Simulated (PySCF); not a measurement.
# RbB with other numerical set-ups

Which parts of the numerical set-up matter for RbB? Each run edits the base script.

The runs use PySCF 2.14.0; each script names its method and basis.

5 further runs of the same task are left out: 2 for a known fault of the program, 3 that didn't finish.

**1. Starting geometry**

RbB: 2 atoms, charge 0, spin multiplicity 1.

Bond lengths: Rb1–B2 2.875 Å.

**2. The base run**

Contents of input.py:

```python
from pyscf import gto, scf, tdscf

mol = gto.M(
    atom='Rb 0 0 0; B 0 0 2.875',
    basis='def2-svpd',
    ecp={'Rb': 'def2-svpd'},
    charge=0,
    spin=0,
    symmetry=True,
    verbose=4,
)
mf = scf.RHF(mol)
mf.kernel()
td = tdscf.TDA(mf)
td.nstates = 4
td.kernel()
td.analyze(verbose=3)
mf.dip_moment()
print('orbital energies (hartree):', mf.mo_energy[..., max(0, mol.nelec[1]-3):mol.nelec[0]+3].round(4))
```

Run with:

```console
OMP_NUM_THREADS=1 python input.py
```

Its log is not repeated here.

Base result: E(SCF) = -48.260262 Eh, 11 cycles, μ = 8.15 D, excitations 1.72, 2.26, 2.26, 2.45 eV.

The bond length is a typed value, not an optimised one.

**3. Jorge-dzp (core potential off)**

Variant 1 changes basis set: def2-svpd → jorge-dzp; core potential: on → off. The core potential changes with it: totals don't compare.

input.py: that of step 2 with these lines changed.

```diff
@@ -4,4 +4,3 @@
     atom='Rb 0 0 0; B 0 0 2.875',
-    basis='def2-svpd',
-    ecp={'Rb': 'def2-svpd'},
+    basis='jorge-dzp',
     charge=0,
@@ -16,3 +15,3 @@
 td.kernel()
-td.analyze(verbose=3)
+td.analyze()
 mf.dip_moment()
```

Run with:

```console
OMP_NUM_THREADS=1 python input.py
```

The log of the run:

```text
PySCF version 2.14.0

[INPUT] verbose = 4
[INPUT] num. atoms = 2
[INPUT] num. electrons = 42
[INPUT] charge = 0
[INPUT] spin (= nelec alpha-beta = 2S) = 0
[INPUT] symmetry True subgroup None
[INPUT] Mole.unit = angstrom
[INPUT] Symbol           X                Y                Z      unit          X                Y                Z       unit  Magmom
[INPUT]  1 Rb     0.000000000000   0.000000000000   0.000000000000 AA    0.000000000000   0.000000000000   0.000000000000 Bohr   0.0
[INPUT]  2 B      0.000000000000   0.000000000000   2.875000000000 AA    0.000000000000   0.000000000000   5.432962608125 Bohr   0.0

nuclear repulsion = 34.0514031374609
point group symmetry = Coov
symmetry origin: [0.         0.         0.64678126]
symmetry axis x: [1. 0. 0.]
symmetry axis y: [0. 1. 0.]
symmetry axis z: [0. 0. 1.]
num. orbitals of irrep A1 = 23
num. orbitals of irrep E1x = 11
num. orbitals of irrep E1y = 11
num. orbitals of irrep E2x = 3
num. orbitals of irrep E2y = 3
number of shells = 23
number of NR pGTOs = 123
number of NR cGTOs = 51
basis = jorge-dzp
ecp = {}

******** <class 'pyscf.scf.hf_symm.SymAdaptedRHF'> ********
method = SymAdaptedRHF
initial guess = minao
damping factor = 0
level_shift factor = 0
DIIS = <class 'pyscf.scf.diis.CDIIS'>
diis_start_cycle = 1
diis_space = 8
diis_damp = 0
SCF conv_tol = 1e-09
SCF conv_tol_grad = None
SCF max_cycles = 50
direct_scf = True
direct_scf_tol = 1e-13
Freeze 0 electrons in irreps []
    42 free electrons in irreps A1 E1x E1y E2x E2y
Set gradient conv threshold to 3.16228e-05
Initial guess from minao.
init E= -2957.68547569401
HOMO (A1) = -0.048423611548896  LUMO (E1y) = -0.00596252533709318  gap/eV = 1.15543
cycle= 1 E= -2962.37106041814  delta_E= -4.69  |g|= 0.738  |ddm|= 2.06
HOMO (A1) = -0.236643159152011  LUMO (E1y) = -0.179779323410692  gap/eV = 1.54734
cycle= 2 E= -2962.48143233578  delta_E= -0.11  |g|= 0.368  |ddm|= 2.12
HOMO (A1) = -0.123699867618848  LUMO (A1) = -0.00698877157555855  gap/eV = 3.17587
cycle= 3 E= -2962.54056996476  delta_E= -0.0591  |g|= 0.0453  |ddm|= 0.784
HOMO (A1) = -0.159658773977264  LUMO (A1) = 0.00239709408836231  gap/eV = 4.40976
cycle= 4 E= -2962.54364523658  delta_E= -0.00308  |g|= 0.0317  |ddm|= 0.301
HOMO (A1) = -0.154742310657053  LUMO (A1) = 0.00309308819795484  gap/eV = 4.29492
cycle= 5 E= -2962.54478930595  delta_E= -0.00114  |g|= 0.0093  |ddm|= 0.211
HOMO (A1) = -0.151006336719574  LUMO (A1) = 0.00204008023245594  gap/eV = 4.16461
cycle= 6 E= -2962.54506657542  delta_E= -0.000277  |g|= 0.00292  |ddm|= 0.135
HOMO (A1) = -0.150401221986003  LUMO (A1) = 0.00143457850309447  gap/eV = 4.13166
cycle= 7 E= -2962.54510739149  delta_E= -4.08e-05  |g|= 0.000987  |ddm|= 0.0488
HOMO (A1) = -0.150276863178078  LUMO (A1) = 0.00134336949390845  gap/eV = 4.12580
cycle= 8 E= -2962.54511171057  delta_E= -4.32e-06  |g|= 0.000307  |ddm|= 0.014
HOMO (A1) = -0.150344635795523  LUMO (A1) = 0.00132019467284006  gap/eV = 4.12701
cycle= 9 E= -2962.54511191171  delta_E= -2.01e-07  |g|= 5.35e-05  |ddm|= 0.00249
HOMO (A1) = -0.150330359515261  LUMO (A1) = 0.00131662722857362  gap/eV = 4.12652
cycle= 10 E= -2962.54511192169  delta_E= -9.97e-09  |g|= 9.13e-06  |ddm|= 0.00108
HOMO (A1) = -0.150328907220306  LUMO (A1) = 0.00131583763698384  gap/eV = 4.12646
cycle= 11 E= -2962.5451119219  delta_E= -2.16e-10  |g|= 2.04e-06  |ddm|= 0.000191
HOMO (A1) = -0.150328384681667  LUMO (A1) = 0.00131597439698761  gap/eV = 4.12645
Extra cycle  E= -2962.5451119219  delta_E= -1.36e-12  |g|= 8.14e-07  |ddm|= 2.79e-05
converged SCF energy = -2962.5451119219

******** <class 'pyscf.tdscf.rhf.TDA'> for <class 'pyscf.scf.hf_symm.SymAdaptedRHF'> ********
nstates = 4 singlet
deg_eia_thresh = 1.000e-03
wfnsym = None
conv_tol = 1e-05
eigh lindep = 1e-12
eigh level_shift = 0
eigh max_cycle = 100

Excitation energies (eV)
[1.5597838  2.06381067 2.06381068 2.39107169]

** Singlet excitation energies and oscillator strengths **
Excited State   1:   A1      1.55978 eV    794.88 nm  f=0.2173
      21 -> 22       -0.48242
      21 -> 25       -0.45872
      21 -> 28       -0.18214
      21 -> 31       -0.14199
Excited State   2:  E1x      2.06381 eV    600.75 nm  f=0.0870
      21 -> 23        0.63923
      21 -> 29        0.28773
Excited State   3:  E1y      2.06381 eV    600.75 nm  f=0.0870
      21 -> 24        0.63923
      21 -> 30        0.28773
Excited State   4:   A1      2.39107 eV    518.53 nm  f=0.2717
      21 -> 22       -0.51075
      21 -> 25        0.42120
      21 -> 28        0.21943
      21 -> 31        0.10373

** Transition electric dipole moments (AU) **
state          X           Y           Z        Dip. S.      Osc.
  1         0.0000      0.0000     -2.3845      5.6856      0.2173
  2        -1.3117      0.0000      0.0000      1.7205      0.0870
  3         0.0000     -1.3117      0.0000      1.7205      0.0870
  4         0.0000      0.0000     -2.1536      4.6381      0.2717

** Transition velocity dipole moments (imaginary part, AU) **
state          X           Y           Z        Dip. S.      Osc.
  1        -0.0000     -0.0000     -0.0687      0.0047      0.0549
  2        -0.0791     -0.0000     -0.0000      0.0063      0.0551
  3        -0.0000     -0.0791     -0.0000      0.0063      0.0551
  4        -0.0000     -0.0000     -0.0160      0.0003      0.0019

** Transition magnetic dipole moments (imaginary part, AU) **
state          X           Y           Z
  1        -0.0000     -0.0000     -0.0000
  2        -0.0000      0.1816     -0.0000
  3        -0.1816     -0.0000     -0.0000
  4        -0.0000     -0.0000     -0.0000
Dipole moment(X, Y, Z, Debye):  0.00000,  0.00000, -8.08545
orbital energies (hartree): [-0.7917 -0.4253 -0.1503  0.0013  0.0166  0.0166]
```

Wall time 1.7 s (1 thread of Arm Neoverse V2, shared host).

Outcome: E(SCF) = -2962.545112 Eh, 11 cycles, μ = 8.09 D, excitations 1.56, 2.06, 2.06, 2.39 eV.

No relativity is included for the heavy element.

Spectrum from the printed roots.

```json
{"excitation energy (eV)": "1.56", "relative intensity": "80"}
{"excitation energy (eV)": "2.06", "relative intensity": "64"}
{"excitation energy (eV)": "2.39", "relative intensity": "100"}
```

**4. Cc-pvdz-dk (core potential off, X2C on)**

Variant 2 changes basis set: def2-svpd → cc-pvdz-dk; core potential: on → off; spin-free X2C: off → on. The core potential changes with it: totals don't compare.

input.py: that of step 2 with these lines changed.

```diff
@@ -4,4 +4,3 @@
     atom='Rb 0 0 0; B 0 0 2.875',
-    basis='def2-svpd',
-    ecp={'Rb': 'def2-svpd'},
+    basis='cc-pvdz-dk',
     charge=0,
@@ -12,2 +11,3 @@
 mf = scf.RHF(mol)
+mf = mf.sfx2c1e()
 mf.kernel()
@@ -16,3 +16,3 @@
 td.kernel()
-td.analyze(verbose=3)
+td.analyze()
 mf.dip_moment()
```

Run with:

```console
OMP_NUM_THREADS=1 python input.py
```

The log of the run:

```text
[... 19 set-up lines left out, the same as in an earlier log ...]
num. orbitals of irrep A1 = 20
[... 2 set-up lines left out, the same as in an earlier log ...]
num. orbitals of irrep E2x = 4
num. orbitals of irrep E2y = 4
number of shells = 11
number of NR pGTOs = 155
number of NR cGTOs = 50
basis = cc-pvdz-dk
[... 2 set-up lines left out, the same as in an earlier log ...]
******** <class 'pyscf.x2c.sfx2c1e.sfX2C1eSymAdaptedRHF'> ********
method = sfX2C1eSymAdaptedRHF
[... 13 set-up lines left out, the same as in an earlier log ...]
******** <class 'pyscf.x2c.sfx2c1e.SpinFreeX2CHelper'> ********
approx = 1e
xuncontract = 1
[... 4 set-up lines left out, the same as in an earlier log ...]
init E= -3003.45118524245
HOMO (A1) = -0.0500628033512772  LUMO (E1y) = -0.0072966076469545  gap/eV = 1.16373
cycle= 1 E= -3003.39694681023  delta_E= 0.0542  |g|= 0.247  |ddm|= 1.07
HOMO (A1) = -0.235270403665386  LUMO (E1y) = -0.176625459438175  gap/eV = 1.59581
cycle= 2 E= -3003.50836230593  delta_E= -0.111  |g|= 0.303  |ddm|= 1.67
HOMO (A1) = -0.170839306629522  LUMO (A1) = -0.0278923027375427  gap/eV = 3.88979
cycle= 3 E= -3003.55023678867  delta_E= -0.0419  |g|= 0.134  |ddm|= 0.786
HOMO (A1) = -0.165086681356272  LUMO (A1) = -0.000390262977362221  gap/eV = 4.48162
cycle= 4 E= -3003.56056678102  delta_E= -0.0103  |g|= 0.034  |ddm|= 0.943
HOMO (A1) = -0.155996943251704  LUMO (A1) = 0.00165183735918051  gap/eV = 4.28984
cycle= 5 E= -3003.56202232918  delta_E= -0.00146  |g|= 0.00604  |ddm|= 0.672
HOMO (A1) = -0.155704699152111  LUMO (A1) = 0.000134931415801343  gap/eV = 4.24061
cycle= 6 E= -3003.56218124888  delta_E= -0.000159  |g|= 0.00236  |ddm|= 0.145
HOMO (A1) = -0.154872231640639  LUMO (A1) = -0.000226695050784431  gap/eV = 4.20812
cycle= 7 E= -3003.56220150498  delta_E= -2.03e-05  |g|= 0.000545  |ddm|= 0.0513
HOMO (A1) = -0.154944129118792  LUMO (A1) = -0.000274498360174125  gap/eV = 4.20878
cycle= 8 E= -3003.56220230287  delta_E= -7.98e-07  |g|= 7.46e-05  |ddm|= 0.0105
HOMO (A1) = -0.154960625425571  LUMO (A1) = -0.0002697072581197  gap/eV = 4.20935
cycle= 9 E= -3003.56220232408  delta_E= -2.12e-08  |g|= 3.32e-05  |ddm|= 0.00333
HOMO (A1) = -0.154966528072444  LUMO (A1) = -0.00027403234541834  gap/eV = 4.20940
cycle= 10 E= -3003.56220232568  delta_E= -1.6e-09  |g|= 7.7e-06  |ddm|= 0.000867
HOMO (A1) = -0.154964518848992  LUMO (A1) = -0.000274159451563616  gap/eV = 4.20934
cycle= 11 E= -3003.56220232582  delta_E= -1.39e-10  |g|= 9.68e-07  |ddm|= 0.000346
HOMO (A1) = -0.15496481430415  LUMO (A1) = -0.000274347662975516  gap/eV = 4.20934
Extra cycle  E= -3003.56220232582  delta_E= -2.73e-12  |g|= 4.01e-07  |ddm|= 1.17e-05
converged SCF energy = -3003.56220232582

******** <class 'pyscf.tdscf.rhf.TDA'> for <class 'pyscf.x2c.sfx2c1e.sfX2C1eSymAdaptedRHF'> ********
nstates = 4 singlet
deg_eia_thresh = 1.000e-03
wfnsym = None
conv_tol = 1e-05
eigh lindep = 1e-12
eigh level_shift = 0
eigh max_cycle = 100

Excitation energies (eV)
[1.64775976 2.18267639 2.18267639 2.43264441]

** Singlet excitation energies and oscillator strengths **
Excited State   1:   A1      1.64776 eV    752.44 nm  f=0.2794
      21 -> 22       -0.49108
      21 -> 25       -0.43015
      21 -> 30       -0.12578
      21 -> 33       -0.14765
      21 -> 34       -0.17905
Excited State   2:  E1x      2.18268 eV    568.04 nm  f=0.1128
      21 -> 23        0.65202
      21 -> 35        0.25605
Excited State   3:  E1y      2.18268 eV    568.04 nm  f=0.1128
      21 -> 24        0.65202
      21 -> 36        0.25605
Excited State   4:   A1      2.43264 eV    509.67 nm  f=0.1808
      21 -> 22        0.49230
      21 -> 25       -0.47113
      21 -> 33       -0.10664
      21 -> 34       -0.14405

** Transition electric dipole moments (AU) **
state          X           Y           Z        Dip. S.      Osc.
  1         0.0000      0.0000      2.6309      6.9214      0.2794
  2         1.4525      0.0000      0.0000      2.1097      0.1128
  3         0.0000      1.4525      0.0000      2.1097      0.1128
  4         0.0000      0.0000     -1.7418      3.0339      0.1808

** Transition velocity dipole moments (imaginary part, AU) **
state          X           Y           Z        Dip. S.      Osc.
  1        -0.0000     -0.0000      0.0735      0.0054      0.0595
  2         0.0838     -0.0000     -0.0000      0.0070      0.0583
  3        -0.0000      0.0838     -0.0000      0.0070      0.0583
  4        -0.0000     -0.0000     -0.0757      0.0057      0.0428

** Transition magnetic dipole moments (imaginary part, AU) **
state          X           Y           Z
  1        -0.0000     -0.0000     -0.0000
  2        -0.0000     -0.0850     -0.0000
  3         0.0850     -0.0000     -0.0000
  4        -0.0000     -0.0000     -0.0000
Dipole moment(X, Y, Z, Debye):  0.00000, -0.00000, -8.13955
orbital energies (hartree): [-7.938e-01 -4.345e-01 -1.550e-01 -3.000e-04  1.560e-02  1.560e-02]
```

Run time: 2.4 s. Hardware: 1 thread of Arm Neoverse V2, shared host.

Outcome: E(SCF) = -3003.562202 Eh, 11 cycles, μ = 8.14 D, excitations 1.65, 2.18, 2.18, 2.43 eV.

Spectrum from the printed roots.

```csv
excitation energy (eV),relative intensity
1.65,100
2.18,81
2.43,65
```

**5. Jorge-dzp-dkh (core potential off, X2C on)**

Variant 3 changes basis set: def2-svpd → jorge-dzp-dkh; core potential: on → off; spin-free X2C: off → on. The core potential changes with it: totals don't compare.

input.py: that of step 2 with these lines changed.

```diff
@@ -4,4 +4,3 @@
     atom='Rb 0 0 0; B 0 0 2.875',
-    basis='def2-svpd',
-    ecp={'Rb': 'def2-svpd'},
+    basis='jorge-dzp-dkh',
     charge=0,
@@ -12,2 +11,3 @@
 mf = scf.RHF(mol)
+mf = mf.sfx2c1e()
 mf.kernel()
@@ -16,3 +16,3 @@
 td.kernel()
-td.analyze(verbose=3)
+td.analyze()
 mf.dip_moment()
```

Run with:

```console
OMP_NUM_THREADS=1 python input.py
```

The log of the run:

```text
[... 27 set-up lines left out, the same as in an earlier log ...]
basis = jorge-dzp-dkh
[... 24 set-up lines left out, the same as in an earlier log ...]
init E= -3003.17836608143
HOMO (A1) = -0.0494005489909741  LUMO (E1y) = -0.00507553555785378  gap/eV = 1.20615
cycle= 1 E= -3003.19228469854  delta_E= -0.0139  |g|= 0.265  |ddm|= 1.53
HOMO (A1) = -0.235683296678942  LUMO (E1y) = -0.176778641198901  gap/eV = 1.60288
cycle= 2 E= -3003.29814822391  delta_E= -0.106  |g|= 0.356  |ddm|= 2.03
HOMO (A1) = -0.172096087016054  LUMO (A1) = -0.0290357948102224  gap/eV = 3.89287
cycle= 3 E= -3003.3455619593  delta_E= -0.0474  |g|= 0.16  |ddm|= 0.451
HOMO (A1) = -0.163741397699432  LUMO (A1) = 0.00125498436641269  gap/eV = 4.48978
cycle= 4 E= -3003.35778039262  delta_E= -0.0122  |g|= 0.0391  |ddm|= 0.405
HOMO (A1) = -0.155002117825501  LUMO (A1) = 0.00351193894348034  gap/eV = 4.31339
cycle= 5 E= -3003.35928512847  delta_E= -0.0015  |g|= 0.00758  |ddm|= 0.27
HOMO (A1) = -0.153133612842705  LUMO (A1) = 0.00221450245011967  gap/eV = 4.22724
cycle= 6 E= -3003.35950320858  delta_E= -0.000218  |g|= 0.00259  |ddm|= 0.115
HOMO (A1) = -0.15272697670281  LUMO (A1) = 0.00186038155459634  gap/eV = 4.20654
cycle= 7 E= -3003.35953000028  delta_E= -2.68e-05  |g|= 0.000841  |ddm|= 0.035
HOMO (A1) = -0.152566130391975  LUMO (A1) = 0.00177425493665195  gap/eV = 4.19982
cycle= 8 E= -3003.35953306306  delta_E= -3.06e-06  |g|= 0.000194  |ddm|= 0.0123
HOMO (A1) = -0.152613904680892  LUMO (A1) = 0.00177092574555049  gap/eV = 4.20103
cycle= 9 E= -3003.35953311645  delta_E= -5.34e-08  |g|= 3.58e-05  |ddm|= 0.00114
HOMO (A1) = -0.152613571616991  LUMO (A1) = 0.00176590580821179  gap/eV = 4.20088
cycle= 10 E= -3003.35953311913  delta_E= -2.68e-09  |g|= 7.02e-06  |ddm|= 0.000559
HOMO (A1) = -0.152611540606038  LUMO (A1) = 0.00176532474577384  gap/eV = 4.20081
cycle= 11 E= -3003.35953311933  delta_E= -2e-10  |g|= 1.59e-06  |ddm|= 0.000207
HOMO (A1) = -0.152611116155798  LUMO (A1) = 0.00176534615230062  gap/eV = 4.20080
Extra cycle  E= -3003.35953311933  delta_E= -5.91e-12  |g|= 6.85e-07  |ddm|= 2.28e-05
converged SCF energy = -3003.35953311933

******** <class 'pyscf.tdscf.rhf.TDA'> for <class 'pyscf.x2c.sfx2c1e.sfX2C1eSymAdaptedRHF'> ********
nstates = 4 singlet
deg_eia_thresh = 1.000e-03
wfnsym = None
conv_tol = 1e-05
eigh lindep = 1e-12
eigh level_shift = 0
eigh max_cycle = 100

Excitation energies (eV)
[1.63133766 2.13164405 2.13164405 2.45195623]

** Singlet excitation energies and oscillator strengths **
Excited State   1:   A1      1.63134 eV    760.02 nm  f=0.2310
      21 -> 22       -0.48009
      21 -> 25       -0.46114
      21 -> 28       -0.18057
      21 -> 31       -0.14362
Excited State   2:  E1y      2.13164 eV    581.64 nm  f=0.0908
      21 -> 24        0.63986
      21 -> 30        0.28829
Excited State   3:  E1x      2.13164 eV    581.64 nm  f=0.0908
      21 -> 23        0.63986
      21 -> 29        0.28829
Excited State   4:   A1      2.45196 eV    505.65 nm  f=0.2749
      21 -> 22       -0.51335
      21 -> 25        0.42172
      21 -> 28        0.20971
      21 -> 31        0.10909

** Transition electric dipole moments (AU) **
state          X           Y           Z        Dip. S.      Osc.
  1         0.0000      0.0000     -2.4042      5.7803      0.2310
  2         0.0000     -1.3183      0.0000      1.7379      0.0908
  3        -1.3183      0.0000      0.0000      1.7379      0.0908
  4         0.0000      0.0000     -2.1391      4.5759      0.2749

** Transition velocity dipole moments (imaginary part, AU) **
state          X           Y           Z        Dip. S.      Osc.
  1        -0.0000     -0.0000     -0.0699      0.0049      0.0544
  2        -0.0000     -0.0820     -0.0000      0.0067      0.0572
  3        -0.0820     -0.0000     -0.0000      0.0067      0.0572
  4        -0.0000     -0.0000     -0.0201      0.0004      0.0030

** Transition magnetic dipole moments (imaginary part, AU) **
state          X           Y           Z
  1        -0.0000     -0.0000     -0.0000
  2        -0.1772     -0.0000     -0.0000
  3        -0.0000      0.1772     -0.0000
  4        -0.0000     -0.0000     -0.0000
Dipole moment(X, Y, Z, Debye): -0.00000, -0.00000, -7.86775
orbital energies (hartree): [-0.7878 -0.4287 -0.1526  0.0018  0.0167  0.0167]
```

It took 1.7 s on 1 thread of Arm Neoverse V2, shared host.

Outcome: E(SCF) = -3003.359533 Eh, 11 cycles, μ = 7.87 D, excitations 1.63, 2.13, 2.13, 2.45 eV.

The absorption lines that the run found.

excitation energy (eV) (relative intensity): 1.63 (84), 2.13 (66), 2.45 (100)

**6. All runs together**

| run | E(SCF) (hartree) | from base (eV) | cycles | gap (eV) | SCF dipole (D) | functions | after the SCF |
| --- | --- | --- | --- | --- | --- | --- | --- |
| base | -48.260262 | 0 | 11 | 4.24 | 8.15 | 47 | lowest root found 1.72 eV |
| jorge-dzp (core potential off) | -2962.545112 | not comparable | 11 | 4.13 | 8.09 | 51 | lowest root found 1.56 eV |
| cc-pvdz-dk (core potential off, X2C on) | -3003.562202 | not comparable | 11 | 4.21 | 8.14 | 50 | lowest root found 1.65 eV |
| jorge-dzp-dkh (core potential off, X2C on) | -3003.359533 | not comparable | 11 | 4.20 | 7.87 | 51 | lowest root found 1.63 eV |

Wall time on 1 thread of Arm Neoverse V2, shared host, start-up included: base 1.2 s; jorge-dzp (core potential off) 1.7 s; cc-pvdz-dk (core potential off, X2C on) 2.4 s; jorge-dzp-dkh (core potential off, X2C on) 1.7 s.

Total energies from different bases, Hamiltonians or methods carry different errors, so properties are taken as differences within one set-up.
